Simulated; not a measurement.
# InRh2: from a guess to a relaxed structure

The task: take a trial cell of InRh2 to zero force and stress.

Method: DFT PBE, scalar-relativistic, plane waves, PAW.

## Step 1: The starting structure

Symmetry: Fm-3m, No. 225, cubic system. Conventional cell: a = 5.781 Å, b = 5.781 Å, c = 5.781 Å, α = 90.00°, β = 90.00°, γ = 90.00°. In (site symmetry m-3m) has 8 Rh at 2.50 Å as nearest neighbours. Rh (site symmetry -43m) has 4 In at 2.50 Å as nearest neighbours.

Structure file:

```xyz
3
Lattice="0.0000 2.8907 2.8907 2.8907 0.0000 2.8907 2.8907 2.8907 0.0000" Properties=species:S:1:pos:R:3 pbc="T T T"
In    0.0000    0.0000    0.0000
Rh    1.4454    1.4454    1.4454
Rh    4.3361    4.3361    4.3361
```

Recipe of the guess: species swapped into a database cell of Sn2Pt (Fm-3m, No. 225), with Rh on the Sn sites and In on the Pt sites. The dimensions are guesses.

## Step 2: Probe: one point on a coarse mesh

input.yaml

```yaml
crystal:
  lattice:
    - [0.0, 2.89070466, 2.89070466]
    - [2.89070466, 0.0, 2.89070466]
    - [2.89070466, 2.89070466, 0.0]
  atoms:
    - { symbol: In, position: [0.0, 0.0, 0.0] }
    - { symbol: Rh, position: [0.25, 0.25, 0.25] }
    - { symbol: Rh, position: [0.75, 0.75, 0.75] }
basis:
  ecutwfc: 420
kpoints:
  mp_grid: { grid: [6, 6, 6] }
hamiltonian:
  xc: pbe
scf:
  occupations: { method: gaussian, width: 0.1 }
  lower_state_search: "off"
output:
  forces: true
  stress: true
  eigenvalues: true
```

Launch:

```sh
$ dft run input.yaml --threads 1 --pin off --max-ram 2048MiB --backend cpu --events-out ev --progress --plain --runs-dir out
```

What it wrote, shortened:

```text
[...]
SCF converged after 7 iterations
Free energy (F): -18401.892505 eV
[...]
E sigma→0 (E₀):  -18401.885965 eV
Entropy (-TS):   -0.013081 eV (-4.360 meV/atom)
Fermi energy:    17.452979 eV
[...]
--- Forces (eV/Å), atoms counted from 1 ---
  atom   1  In    -0.00000000     0.00000000    -0.00000000
  atom   2  Rh    -0.00000000    -0.00000000    -0.00000000
  atom   3  Rh    -0.00000000     0.00000000     0.00000000
[...]
--- Stress (GPa, compression-positive) ---
       32.720243       0.000000       0.000000
       -0.000000      32.720243      -0.000000
       -0.000000      -0.000000      32.720243
  P = ⅓ Tr σ = 32.7202 GPa (327.202 kbar)
--- Band table (eV; the first three rows and the last of 16) ---
[...]
```

It took 1.5 s on 1 thread of Arm Neoverse V1, shared host; peak memory 0.31 GiB.

The probe gives pressure 32.7 GPa, largest force 0.00 eV/Å, gap on this mesh none (metal). A cheap, loose relaxation comes first.

## Step 3: Rough relaxation on the coarse mesh

input.yaml: that of step 2 with these lines changed.

```diff
@@ -22 +22,6 @@
   eigenvalues: true
+relax:
+  adjacent_minimum: "off"
+  f_tol: 0.04
+  max_steps: 70
+  cell: { stress_tol: 0.4 }
```

Launch:

```sh
$ dft run input.yaml --threads 1 --pin off --max-ram 2048MiB --backend cpu --events-out ev --progress --plain --runs-dir out
```

What it wrote:

```text
Warning: RAYON_NUM_THREADS=1 ignored (pool sized by the plan → 1); use --threads N
Engine: dft, aarch64-unknown-linux-gnu
Pseudopotentials: kind: paw
Pseudopotential: In, paw, valence charge 13, recommended cutoff 420 eV (normal), In.paw
Pseudopotential: Rh, paw, valence charge 17, recommended cutoff 420 eV (normal), Rh.paw
Functional definition: PBE
  parameter kappa = 0.804
  parameter beta = 0.06672455060314922
  exchange = pbe_x(kappa = kappa, mu = beta*pi^2/3)
  correlation = pbe_c(beta = beta)
Crystal: 3 atoms, lattice volume = 48.310 Å³
Basis set: ecut = 420 eV, 941 PW (Γ), exchange–correlation on 60×60×60 points (8 copies of the dense FFT grid, shifted against one another)
Bands: 29, of which v1, the nominal top of the filled ones, is band 24 counted from 1 (23 counted from 0)
Symmetry: 48 space group operations
Space group: Fm-3m (ITA 225), of the structure as read, at distance tolerance 3.6e-5 Å
k-points: 16 of 216
Non-local potential: In, projectors of the file, l = 0: 2, l = 1: 2, l = 2: 2, l = 3: 2
Non-local potential: Rh, projectors of the file, l = 0: 3, l = 1: 2, l = 2: 2, l = 3: 1
PAW form: soft (Blöchl's): semilocal exchange-correlation on the pseudo side does not see the compensation charge
PAW one-centre angular grid: In, 590 points (default); XC on 64 Gauss nodes
PAW one-centre angular grid: Rh, 590 points (default); XC on 64 Gauss nodes
Initial density: superposition of atomic densities (neutral atoms: chi_scale 0, normalization atom), corrected by the library's trained network
Initial wavefunctions: pseudopotential atomic-orbital guess
Functional: x = pbe(κ = 0.804, μ = 0.2195149727645171), c = pbe(β = 0.06672455060314922)
SCF iter   1: F=—  HF=-18401.892646 eV  |F-HF|=—  |Δ(HF+E_count)|=         —  Δρ=7.02e-3  dr2=9.78e-3  ethr=1.77e-3  ⟨swp⟩=6.4  Hψ=1780  notcnv=0
preconditioner: auto → LDOS  [metal: Δε(μ)=0.007 eV  Ē_g=11.569 eV  σ=0.100 eV  W_gap=0.04  n_scr=14 (ndim 8)  ℏωp=29.7 eV  f_vac=0.014  D(μ)=2.60/eV (n_scr^D=26)  β→1.0]
SCF iter   2: F=—  HF=-18401.893999 eV  |F-HF|=—  |Δ(HF+E_count)|=   1.35e-3  Δρ=3.54e-3  dr2=6.48e-3  ethr=2.08e-5  ⟨swp⟩=2.7  Hψ=973  notcnv=0  defer=5
preconditioner: auto → Kerker (q_TF=auto, 2.716 Å⁻¹)  [metal: Δε(μ)=0.030 eV  Ē_g=11.545 eV  σ=0.100 eV  W_gap=0.17  n_scr=14 (ndim 8)  ℏωp=29.7 eV  f_vac=0.008  D(μ)=2.61/eV (n_scr^D=26)  β→0.5]
SCF iter   3: F=—  HF=-18401.892460 eV  |F-HF|=—  |Δ(HF+E_count)|=   1.54e-3  Δρ=1.05e-3  dr2=1.98e-4  ethr=1.38e-5  ⟨swp⟩=2.0  Hψ=598  notcnv=0  defer=5
SCF iter   4: F=—  HF=-18401.892493 eV  |F-HF|=—  |Δ(HF+E_count)|=   3.30e-5  Δρ=1.70e-4  dr2=1.26e-5  ethr=4.20e-7  ⟨swp⟩=2.1  Hψ=554  notcnv=0  defer=5
SCF iter   5: F=—  HF=-18401.892505 eV  |F-HF|=—  |Δ(HF+E_count)|=   1.13e-5  Δρ=4.72e-5  dr2=1.49e-6  ethr=2.67e-8  ⟨swp⟩=2.0  Hψ=740  notcnv=0  defer=5
SCF iter   6: F=—  HF=-18401.892505 eV  |F-HF|=—  |Δ(HF+E_count)|=   6.41e-7  Δρ=2.07e-5  dr2=2.85e-7  ethr=3.18e-9  ⟨swp⟩=2.0  Hψ=596  notcnv=0  defer=5
SCF iter   7: F=-18401.892505 eV  HF=-18401.892505 eV  |F-HF|=1.16e-8  |Δ(HF+E_count)|=   1.60e-8  Δρ=4.96e-6  dr2=2.13e-8  ethr=2.13e-10  ⟨swp⟩=7.9  Hψ=1712  notcnv=0
SCF 1 converged in 7 iterations: F = -18401.892505 eV  dr2 = 2.13e-8
relax step   1: F+E_penalty+E_count = -18401.89250541 eV  Δ(F+E_penalty+E_count) = +0.000e0 eV  max|allowed force component| = 1.542e-17 eV/Å  Δτ_max = 0.0000 Å  P = +32.720 GPa  Ω = 48.310 Å³  (7 SCF iters, dr2 threshold 1.00e-7 eV, accepted)
Crystal: 3 atoms, lattice volume = 55.723 Å³
Basis set: ecut = 420 eV, 1067 PW (Γ), exchange–correlation on 60×60×60 points (8 copies of the dense FFT grid, shifted against one another)
Initial density: handed on by an earlier stage of this run
Initial wavefunctions: those handed on with the density
iter 1 solved again at ethr=1.62e-4 eV; its pass at ethr=3.10e-3 eV (dr2=7.61e-2 eV) is discarded
SCF iter   1: F=—  HF=-18402.653228 eV  |F-HF|=—  |Δ(HF+E_count)|=         —  Δρ=1.08e-2  dr2=7.62e-2  ethr=1.62e-4  ⟨swp⟩=1.0  Hψ=2636  notcnv=0
preconditioner: auto → LDOS  [metal: Δε(μ)=0.049 eV  Ē_g=10.524 eV  σ=0.100 eV  W_gap=0.27  n_scr=14 (ndim 8)  ℏωp=27.7 eV  f_vac=0.025  D(μ)=3.50/eV (n_scr^D=26)  β→1.0]
SCF iter   2: F=—  HF=-18402.648066 eV  |F-HF|=—  |Δ(HF+E_count)|=   5.16e-3  Δρ=8.17e-3  dr2=3.44e-2  ethr=1.62e-4  ⟨swp⟩=2.1  Hψ=731  notcnv=0
SCF iter   3: F=—  HF=-18402.641360 eV  |F-HF|=—  |Δ(HF+E_count)|=   6.71e-3  Δρ=1.01e-3  dr2=5.38e-4  ethr=7.33e-5  ⟨swp⟩=2.2  Hψ=812  notcnv=0  defer=1
SCF iter   4: F=—  HF=-18402.641277 eV  |F-HF|=—  |Δ(HF+E_count)|=   8.30e-5  Δρ=2.20e-4  dr2=1.90e-5  ethr=1.15e-6  ⟨swp⟩=2.0  Hψ=690  notcnv=0  defer=1
SCF iter   5: F=—  HF=-18402.641272 eV  |F-HF|=—  |Δ(HF+E_count)|=   4.95e-6  Δρ=4.04e-5  dr2=3.98e-7  ethr=4.05e-8  ⟨swp⟩=2.0  Hψ=625  notcnv=0  defer=1
SCF iter   6: F=-18402.641273 eV  HF=-18402.641273 eV  |F-HF|=8.86e-9  |Δ(HF+E_count)|=   6.39e-7  Δρ=4.71e-6  dr2=5.47e-9  ethr=6.38e-10  ⟨swp⟩=6.8  Hψ=1816  notcnv=0
SCF 2 converged in 6 iterations: F = -18402.641273 eV  dr2 = 5.47e-9
relax step   2: F+E_penalty+E_count = -18402.64127279 eV  Δ(F+E_penalty+E_count) = -7.488e-1 eV  max|allowed force component| = 1.850e-16 eV/Å  Δτ_max = 0.0000 Å  P = +3.662 GPa  Ω = 55.723 Å³  energy of the carried Pulay correction = -6.320e-3 eV  (6 SCF iters, dr2 threshold 3.00e-7 eV, accepted)
Crystal: 3 atoms, lattice volume = 56.820 Å³
iter 1 solved again at ethr=3.96e-6 eV; its pass at ethr=3.10e-3 eV (dr2=1.86e-3 eV) is discarded
SCF iter   1: F=—  HF=-18402.656447 eV  |F-HF|=—  |Δ(HF+E_count)|=         —  Δρ=1.73e-3  dr2=2.14e-3  ethr=3.96e-6  ⟨swp⟩=1.4  Hψ=2165  notcnv=0
preconditioner: auto → LDOS  [metal: Δε(μ)=0.042 eV  Ē_g=10.412 eV  σ=0.100 eV  W_gap=0.23  n_scr=14 (ndim 8)  ℏωp=27.4 eV  f_vac=0.022  D(μ)=3.49/eV (n_scr^D=26)  β→1.0]
SCF iter   2: F=—  HF=-18402.656370 eV  |F-HF|=—  |Δ(HF+E_count)|=   7.67e-5  Δρ=1.65e-3  dr2=1.59e-3  ethr=3.96e-6  ⟨swp⟩=2.1  Hψ=762  notcnv=0
SCF iter   3: F=—  HF=-18402.656055 eV  |F-HF|=—  |Δ(HF+E_count)|=   3.15e-4  Δρ=1.50e-4  dr2=1.27e-5  ethr=3.38e-6  ⟨swp⟩=2.1  Hψ=623  notcnv=0
SCF iter   4: F=—  HF=-18402.656062 eV  |F-HF|=—  |Δ(HF+E_count)|=   6.44e-6  Δρ=3.54e-5  dr2=4.48e-7  ethr=2.71e-8  ⟨swp⟩=2.0  Hψ=707  notcnv=0
SCF iter   5: F=-18402.656062 eV  HF=-18402.656062 eV  |F-HF|=1.52e-8  |Δ(HF+E_count)|=   2.83e-8  Δρ=6.73e-6  dr2=1.14e-8  ethr=6.38e-10  ⟨swp⟩=5.0  Hψ=1818  notcnv=0
SCF 3 converged in 5 iterations: F = -18402.656062 eV  dr2 = 1.14e-8
relax step   3: F+E_penalty+E_count = -18402.65606192 eV  Δ(F+E_penalty+E_count) = -1.479e-2 eV  max|allowed force component| = 1.542e-16 eV/Å  Δτ_max = 0.0000 Å  P = +0.958 GPa  Ω = 56.820 Å³  energy of the carried Pulay correction = -7.180e-3 eV  (5 SCF iters, dr2 threshold 3.00e-7 eV, accepted)
Crystal: 3 atoms, lattice volume = 57.246 Å³
Basis set: ecut = 420 eV, 1139 PW (Γ), exchange–correlation on 60×60×60 points (8 copies of the dense FFT grid, shifted against one another)
iter 1 solved again at ethr=5.03e-7 eV; its pass at ethr=3.10e-3 eV (dr2=2.36e-4 eV) is discarded
SCF iter   1: F=—  HF=-18402.657039 eV  |F-HF|=—  |Δ(HF+E_count)|=         —  Δρ=6.80e-4  dr2=3.36e-4  ethr=5.03e-7  ⟨swp⟩=2.0  Hψ=2139  notcnv=0
preconditioner: auto → LDOS  [metal: Δε(μ)=0.040 eV  Ē_g=10.367 eV  σ=0.100 eV  W_gap=0.22  n_scr=14 (ndim 8)  ℏωp=27.3 eV  f_vac=0.022  D(μ)=3.52/eV (n_scr^D=26)  β→1.0]
SCF iter   2: F=—  HF=-18402.657030 eV  |F-HF|=—  |Δ(HF+E_count)|=   9.14e-6  Δρ=6.67e-4  dr2=2.64e-4  ethr=5.03e-7  ⟨swp⟩=2.1  Hψ=801  notcnv=0
SCF iter   3: F=—  HF=-18402.656979 eV  |F-HF|=—  |Δ(HF+E_count)|=   5.13e-5  Δρ=5.80e-5  dr2=1.93e-6  ethr=5.03e-7  ⟨swp⟩=2.1  Hψ=628  notcnv=0
SCF iter   4: F=-18402.656978 eV  HF=-18402.656979 eV  |F-HF|=3.23e-8  |Δ(HF+E_count)|=   2.19e-7  Δρ=1.40e-5  dr2=7.18e-8  ethr=6.38e-10  ⟨swp⟩=5.8  Hψ=1968  notcnv=0
SCF 4 converged in 4 iterations: F = -18402.656978 eV  dr2 = 7.18e-8
relax step   4: F+E_penalty+E_count = -18402.65697849 eV  Δ(F+E_penalty+E_count) = -9.166e-4 eV  max|allowed force component| = 2.066e-16 eV/Å  Δτ_max = 0.0000 Å  P = -0.014 GPa  Ω = 57.246 Å³  energy of the carried Pulay correction = -7.509e-3 eV  (4 SCF iters, dr2 threshold 3.00e-7 eV, accepted)
Initial wavefunctions: pseudopotential atomic-orbital guess (no wavefunctions were taken with the density)
iter 1 solved again at ethr=1.64e-7 eV; its pass at ethr=3.10e-3 eV (dr2=7.69e-5 eV) is discarded
SCF iter   1: F=—  HF=-18402.652119 eV  |F-HF|=—  |Δ(HF+E_count)|=         —  Δρ=1.67e-3  dr2=5.98e-5  ethr=1.64e-7  ⟨swp⟩=3.0  Hψ=2942  notcnv=0
preconditioner: auto → LDOS  [metal: Δε(μ)=0.040 eV  Ē_g=10.371 eV  σ=0.100 eV  W_gap=0.22  n_scr=14 (ndim 8)  ℏωp=27.3 eV  f_vac=0.022  D(μ)=3.51/eV (n_scr^D=26)  β→1.0]
SCF iter   2: F=—  HF=-18402.663296 eV  |F-HF|=—  |Δ(HF+E_count)|=   1.12e-2  Δρ=2.00e-4  dr2=3.28e-5  ethr=1.27e-7  ⟨swp⟩=2.1  Hψ=704  notcnv=0
SCF iter   3: F=—  HF=-18402.663279 eV  |F-HF|=—  |Δ(HF+E_count)|=   1.70e-5  Δρ=8.32e-5  dr2=2.40e-6  ethr=6.97e-8  ⟨swp⟩=2.1  Hψ=621  notcnv=0
SCF iter   4: F=—  HF=-18402.663294 eV  |F-HF|=—  |Δ(HF+E_count)|=   1.52e-5  Δρ=3.37e-5  dr2=7.65e-7  ethr=5.10e-9  ⟨swp⟩=2.3  Hψ=718  notcnv=0
SCF iter   5: F=—  HF=-18402.663295 eV  |F-HF|=—  |Δ(HF+E_count)|=   2.42e-7  Δρ=9.47e-6  dr2=3.89e-8  ethr=1.63e-9  ⟨swp⟩=2.1  Hψ=688  notcnv=0
SCF iter   6: F=-18402.663295 eV  HF=-18402.663295 eV  |F-HF|=4.07e-10  |Δ(HF+E_count)|=   6.54e-9  Δρ=9.65e-7  dr2=3.04e-10  ethr=4.09e-12  ⟨swp⟩=3.9  Hψ=1868  notcnv=0
SCF 5 converged in 6 iterations: F = -18402.663295 eV  dr2 = 3.04e-10
relax step   5: F+E_penalty+E_count = -18402.66329457 eV  Δ(F+E_penalty+E_count) = -6.316e-3 eV  max|allowed force component| = 1.480e-16 eV/Å  Δτ_max = 0.0000 Å  P = +0.014 GPa  Ω = 57.246 Å³  stress off target by 1.35e-2 GPa  SCF on the basis re-selected at this cell (its energy is not comparable with the rows above)  (6 SCF iters)
basis re-selected at this cell: Δ(F+E_penalty+E_count) = -6.316e-3 eV, ΔP = +0.027 GPa vs the last step (what re-selecting the basis moved, of the pressure what is left beyond the Pulay correction that the steps carried, after the strain that the cell walked since its last selection, with what the two solves' SCF thresholds leave and, on support functions, any second-order correction that the steps lacked; it is no measure of the basis error at this ecutwfc). This SCF's stress stands 1.35e-2 GPa from its target on what of the cell is left free (relax.cell.stress_tol is 4.00e-1 GPa) and its largest allowed force component is 1.48e-16 eV/Å (relax.f_tol is 4.00e-2 eV/Å): within both
SCF converged after 6 iterations
Free energy (F): -18402.663295 eV
Harris-Foulkes:  -18402.663295 eV  (|F-HF|=4.07e-10)
Internal energy: -18402.645775 eV  (E = F + TS)
E sigma→0 (E₀):  -18402.654535 eV
Entropy (-TS):   -0.017520 eV (-5.840 meV/atom)
Fermi energy:    13.910673 eV
--- Per-component energies (eV) ---
  E_band       = -373.074380
  E_kinetic    = 1393.856120
  E_local      = -5223.171437  (includes V_loc(G=0)·N_el)
  E_nonlocal   = 1083.901807
  E_hartree    = 1939.379282
  E_xc         = -657.775874
  E_vxc        = -654.562762  (∫ρ·V_xc dr)
  E_paw        = -11332.713869  (= ΣΔE_a)
  E_vpaw       = -851.857664  (= ΣTr[D̂ρ^β])
  E_aug_tail   = 0.001812  (compensation charges beyond the density's cutoff)
  E_ewald      = -5606.123617
  E_smearing   = -0.017520  (= −TS)
  E_closure    = 0.000000  (closes the sum)
  Σ components = -18402.663295   (vs F -18402.663295, Δ=0.00e0)
--- Forces (eV/Å), atoms counted from 1 ---
  atom   1  In    -0.00000000     0.00000000    -0.00000000
  atom   2  Rh     0.00000000     0.00000000     0.00000000
  atom   3  Rh    -0.00000000    -0.00000000    -0.00000000
  max |Σ_I F_I| component: 2.78e-17 eV/Å
--- Stress (GPa, compression-positive) ---
        0.013533      -0.000000      -0.000000
       -0.000000       0.013533      -0.000000
       -0.000000      -0.000000       0.013533
  P = ⅓ Tr σ = 0.0135 GPa (0.135 kbar)
--- Band table (eV; the first three rows and the last of 16) ---
  k-point 0: bands = ["-63.4235", "-63.4032", "-31.3876", "-31.3876", "-31.3876", "-31.3027", "-31.3027", "-31.3027", "0.4854", "0.4854", "0.4854", "0.5746", "0.5746", "6.3129", "10.8279", "10.8279", "10.8279", "11.4078", "11.4078", "13.9555", "13.9555", "13.9555", "14.7285", "14.7285", "20.5233", "20.9085", "20.9085", "20.9085", "21.9905"]
  k-point 1: bands = ["-63.4221", "-63.4046", "-31.3820", "-31.3820", "-31.3820", "-31.3093", "-31.3085", "-31.3085", "0.4766", "0.4845", "0.4845", "0.5806", "0.5806", "6.6448", "10.8071", "10.9768", "10.9768", "11.5582", "11.5582", "13.6871", "13.8097", "13.8097", "14.3562", "14.3562", "18.1247", "20.5186", "20.5186", "20.8570", "22.4863"]
  k-point 2: bands = ["-63.4183", "-63.4083", "-31.3672", "-31.3666", "-31.3666", "-31.3262", "-31.3242", "-31.3242", "0.4579", "0.4824", "0.4824", "0.5929", "0.5929", "7.4879", "10.7860", "11.3557", "11.3557", "12.0015", "12.0015", "13.1825", "13.4063", "13.4063", "13.5401", "13.5401", "15.2283", "20.1593", "20.1593", "21.1858", "22.6394"]
  k-point 15: bands = ["-63.4149", "-63.4116", "-31.4053", "-31.3989", "-31.3709", "-31.3205", "-31.2931", "-31.2884", "0.4352", "0.4705", "0.4897", "0.5825", "0.6263", "8.5825", "10.5135", "11.4842", "11.7949", "11.8874", "12.6039", "13.1827", "13.2799", "13.4215", "13.5817", "13.7543", "14.7536", "15.8327", "15.8604", "22.0625", "22.6699"]
--- Relaxed structure (4 steps of the walk, 4 accepted, 1 SCFs on fresh bases) ---
  F+E_penalty+E_count = -18402.66329457 eV   max|allowed force component| = 1.480e-16 eV/Å   (the final SCF, on the basis selected at the relaxed cell)
  cell:  # Å, volume = 57.2456 Å³
    - [1.706949625005818e-33, 3.0589382741006057, 3.0589382741006057]
    - [3.0589382741006057, 1.375750454896014e-33, 3.0589382741006057]
    - [3.0589382741006057, 3.0589382741006057, 7.643058049343387e-35]
  atoms:
    - { symbol: In, position: [-4.117790787175516e-34, 4.42315504779752e-34, 2.4244071600898545e-34] }
    - { symbol: Rh, position: [0.24999999999999997, 0.24999999999999997, 0.24999999999999997] }
    - { symbol: Rh, position: [0.7499999999999999, 0.7499999999999999, 0.7499999999999999] }
```

Run time: 7.6 s. Hardware: 1 thread of Arm Neoverse V1, shared host; peak memory 0.33 GiB.

The steps of the relaxation:

| step | E - E(step 1) (eV/cell) | largest force component (eV/Å) | pressure (GPa) | volume (Å³) |
| --- | --- | --- | --- | --- |
| 1 | 0.0000 | 0.0000 | 32.72 | 48.31 |
| 2 | -0.7488 | 0.0000 | 3.66 | 55.72 |
| 3 | -0.7636 | 0.0000 | 0.96 | 56.82 |
| 4 | -0.7645 | 0.0000 | -0.01 | 57.25 |
| 5 | -0.7708 | 0.0000 | 0.01 | 57.25 |

Step 1 is the start. Step 5 repeats the geometry before it on a plane-wave basis chosen anew for that cell, so its energy need not be comparable with the rows above.

Lengths and angles in the start's conventional setting:

|  | before | after | change |
| --- | --- | --- | --- |
| a (Å) | 5.781 | 6.118 | +5.8 % |
| b (Å) | 5.781 | 6.118 | +5.8 % |
| c (Å) | 5.781 | 6.118 | +5.8 % |
| volume (Å³/atom) | 16.10 | 19.08 | +18.5 % |
| shortest distance (Å) | 2.503 | 2.649 | +5.8 % |
| space group (0.01 Å) | Fm-3m | Fm-3m | same |

The run keeps the 48 symmetry operations of the start, so it could not have lowered the symmetry.

## Step 4: Spin check on a coarse mesh

input.yaml

```yaml
crystal:
  lattice:
    - [0.0, 3.0589382741, 3.0589382741]
    - [3.0589382741, 0.0, 3.0589382741]
    - [3.0589382741, 3.0589382741, 0.0]
  atoms:
    - { symbol: In, position: [0.0, 0.0, 0.0] }
    - { symbol: Rh, position: [0.25, 0.25, 0.25], spin: 1.0 }
    - { symbol: Rh, position: [0.75, 0.75, 0.75], spin: 1.0 }
basis:
  ecutwfc: 420
kpoints:
  mp_grid: { grid: [6, 6, 6] }
hamiltonian:
  xc: pbe
scf:
  occupations: { method: gaussian, width: 0.1 }
  lower_state_search: "off"
output:
  forces: true
  stress: true
  eigenvalues: true
  populations: true
magnetization:
  spin_polarized: true
```

Launch:

```sh
$ dft run input.yaml --threads 1 --pin off --max-ram 2048MiB --backend cpu --events-out ev --progress --plain --runs-dir out
```

What it wrote, shortened:

```text
[...]
SCF converged after 19 iterations
Magnetization: 0.0000 μB (23.5000 up, 23.5000 down)
Absolute magnetization: 0.0000 μB (∫|ρ↑−ρ↓|, with the PAW one-centre terms)
Spin contamination: 0.0000 ħ² per cell (⟨S²⟩ above its minimum at these occupations)
Per-site moments (μB) at R_I (Å): [(-4.26298433477729e-7, 1.0927612797663897), (9.141111198399207e-6, 1.0927612797663897), (9.141111198479282e-6, 1.0927612797663897)]
Free energy (F): -18402.663295 eV
[...]
E sigma→0 (E₀):  -18402.654535 eV
Entropy (-TS):   -0.017520 eV (-5.840 meV/atom)
Fermi energy:    13.910672 eV
[...]
--- Forces (eV/Å), atoms counted from 1 ---
  atom   1  In    -0.00000000     0.00000000     0.00000000
  atom   2  Rh     0.00000000     0.00000000     0.00000000
  atom   3  Rh     0.00000000    -0.00000000    -0.00000000
[...]
--- Stress (GPa, compression-positive) ---
        0.013563      -0.000000       0.000000
       -0.000000       0.013563      -0.000000
       -0.000000       0.000000       0.013563
  P = ⅓ Tr σ = 0.0136 GPa (0.136 kbar)
--- Band table (eV; the first three rows and the last of 32) ---
[...]
--- Löwdin populations: 3 sites ---
  site symbol       q [e]    m [muB]
     0     In     13.1897    -0.0000
     1     Rh     16.8396     0.0000
     2     Rh     16.8396     0.0000
  spilling = 0.002790 (of n_electrons = 47.000000)
```

Wall time 6.3 s (1 thread of Arm Neoverse V1, shared host); peak memory 0.33 GiB.

By site:

```csv
atom,Löwdin electrons
In1,13.19
Rh2,16.84
Rh3,16.84
```

The same cell is solved with trial moments on Rh. The largest site moment that stays is 0.00 μB and the cell's total 0.00 μB. The workflow keeps spin only above 0.25 μB on a site, so the next run goes without spin.

[end of part 1 of 2]
